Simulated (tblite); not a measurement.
# CH8GeNO+ (SMILES [NH3+]C[O][GeH3]): GFN1-xTB

We compute energy and forces of CH8GeNO+. The job is set up through a Python script.

The calculation is run with tblite 0.8.0.

3 further runs of the same task are left out: 3 set aside as unsound or not needed.

## 1. The structure to begin with

CH8GeNO+ has 12 atoms, charge +1, and is taken as a singlet. SMILES: `[NH3+]C[O][GeH3]`. The N1–C2 distance was set to 1.978 Å, away from the relaxed value.

Bond lengths: C2–O3 1.358 Å, O3–Ge4 1.840 Å, N1–H5 1.030 Å, N1–H6 1.027 Å, N1–H7 1.030 Å, C2–H8 1.099 Å, C2–H9 1.099 Å, Ge4–H10 1.497 Å, Ge4–H11 1.496 Å, Ge4–H12 1.483 Å. Some angles: C2–O3–Ge4 129.7°, O3–C2–H8 113.5°, O3–C2–H9 113.5°, O3–Ge4–H10 104.8°, O3–Ge4–H11 104.8°, O3–Ge4–H12 95.2°, H8–C2–H9 109.6°, H10–Ge4–H11 113.5°, H10–Ge4–H12 117.3°, H11–Ge4–H12 117.5°.

## 2. Energy and gradient at GFN1-xTB

run.py

```python
import json
import numpy as np
from tblite.interface import Calculator

symbols = ["N", "C", "O", "Ge", "H", "H", "H", "H", "H", "H", "H", "H"]
numbers = np.array([7, 6, 8, 32, 1, 1, 1, 1, 1, 1, 1, 1])
positions = np.array([
    [-1.685147, 1.314953, 0.941265],
    [-0.515040, -0.231280, 0.549240],
    [0.355890, 0.213450, -0.392980],
    [1.725420, -0.674790, -1.241990],
    [-2.134467, 1.609043, 0.061815],
    [-2.398977, 1.107503, 1.650295],
    [-1.090807, 2.095853, 1.255395],
    [-1.160210, -1.048920, 0.199100],
    [-0.030600, -0.521770, 1.491710],
    [2.647830, -1.097230, -0.141650],
    [1.063460, -1.821430, -1.938920],
    [2.142450, 0.482020, -2.071380],
]) / 0.529177210903  # angstrom to bohr

calc = Calculator("GFN1-xTB", numbers, positions, charge=1, uhf=0)
calc.set("accuracy", 0.1)
res = calc.singlepoint()

print(f"total energy: {res.get('energy') * 27.211386:.8f} eV")
eps = np.atleast_2d(res.get("orbital-energies")) * 27.211386
occ = np.atleast_2d(res.get("orbital-occupations"))
filled = occ.sum(axis=0) if eps.shape[0] == 1 else occ[0]
homo = np.nonzero(filled > 0.5)[0].max()
print(f"HOMO {eps[0, homo]:.4f} eV")
if homo + 1 < eps.shape[1]:
    print(f"LUMO {eps[0, homo + 1]:.4f} eV, gap {eps[0, homo + 1] - eps[0, homo]:.4f} eV")
mu = res.get("dipole") * 2.541746
print(f"Dipole moment: {np.linalg.norm(mu):.4f} D, components " + " ".join(f"{c:.4f}" for c in mu))
q = res.get("charges")
g = res.get("gradient")
print("atom     charge      dE/dx        dE/dy        dE/dz   (Eh/bohr)")
for i, s in enumerate(symbols):
    print(f"{s:<2}{i + 1:<3} {q[i]:9.4f} {g[i, 0]:12.7f} {g[i, 1]:12.7f} {g[i, 2]:12.7f}")
print(f"gradient norm {np.linalg.norm(g):.6f} Eh/bohr")
out = {k: np.asarray(res.get(k)).tolist() for k in ("energy", "gradient", "charges", "dipole", "orbital-energies", "orbital-occupations")}
out.update(symbols=symbols, positions=(positions * 0.529177210903).tolist())
json.dump(out, open("results.json", "w"))
```

Command:

```
$ python run.py
```

Log:

```text
------------------------------------------------------------
  cycle        total energy    energy error   density error
------------------------------------------------------------
      1     -15.15426638094  -1.5268517E+01   4.8606579E-01
      2     -15.47562114789  -3.2135477E-01   2.2761327E-01
      3     -15.48729362049  -1.1672473E-02   1.3763635E-01
      4     -15.51157883749  -2.4285217E-02   4.7200663E-02
      5     -15.52358400588  -1.2005168E-02   1.0657737E-02
      6     -15.52371278594  -1.2878006E-04   3.9123030E-03
      7     -15.52372135896  -8.5730267E-06   9.9748836E-04
      8     -15.52372120139   1.5757266E-07   6.4227166E-04
      9     -15.52372291871  -1.7173185E-06   1.0882839E-04
     10     -15.52372284783   7.0876649E-08   1.6041762E-04
     11     -15.52372295003  -1.0219493E-07   1.7581059E-05
     12     -15.52372295108  -1.0519141E-09   8.1758957E-07
------------------------------------------------------------

 total:                                   0.047 sec
total energy: -422.42201738 eV
HOMO -17.0031 eV
LUMO -13.5381 eV, gap 3.4650 eV
Dipole moment: 4.8117 D, components -3.7182 1.6713 2.5560
atom     charge      dE/dx        dE/dy        dE/dz   (Eh/bohr)
N 1     -0.3473   -0.0208655    0.0220628    0.0092444
C 2      0.3405   -0.0181686   -0.0230999    0.0252974
O 3     -0.4626    0.0428166    0.0024682   -0.0385474
Ge4      0.4525   -0.0092107    0.0036895    0.0064035
H 5      0.2729   -0.0069919    0.0084893   -0.0098641
H 6      0.2680   -0.0099292    0.0006912    0.0084227
H 7      0.2729    0.0043123    0.0137456    0.0031013
H 8      0.0795    0.0107274   -0.0132577   -0.0022752
H 9      0.0797    0.0092095   -0.0140031   -0.0040401
H 10     0.0086    0.0011367   -0.0007701    0.0018766
H 11     0.0087   -0.0011794   -0.0017895   -0.0006486
H 12     0.0264   -0.0018574    0.0017736    0.0010294
gradient norm 0.084810 Eh/bohr
```

It took 1 s on 1 thread of Intel Xeon at 2.50GHz (Skylake/Cascade Lake), shared host; peak memory 0.066 GiB.

## 3. What came out

Level: GFN1-xTB.

```
                quantity         value
            total energy  -15.52372 Eh
             HOMO energy     -17.00 eV
             LUMO energy     -13.54 eV
           HOMO–LUMO gap       3.46 eV
largest force on an atom    2.965 eV/Å
```
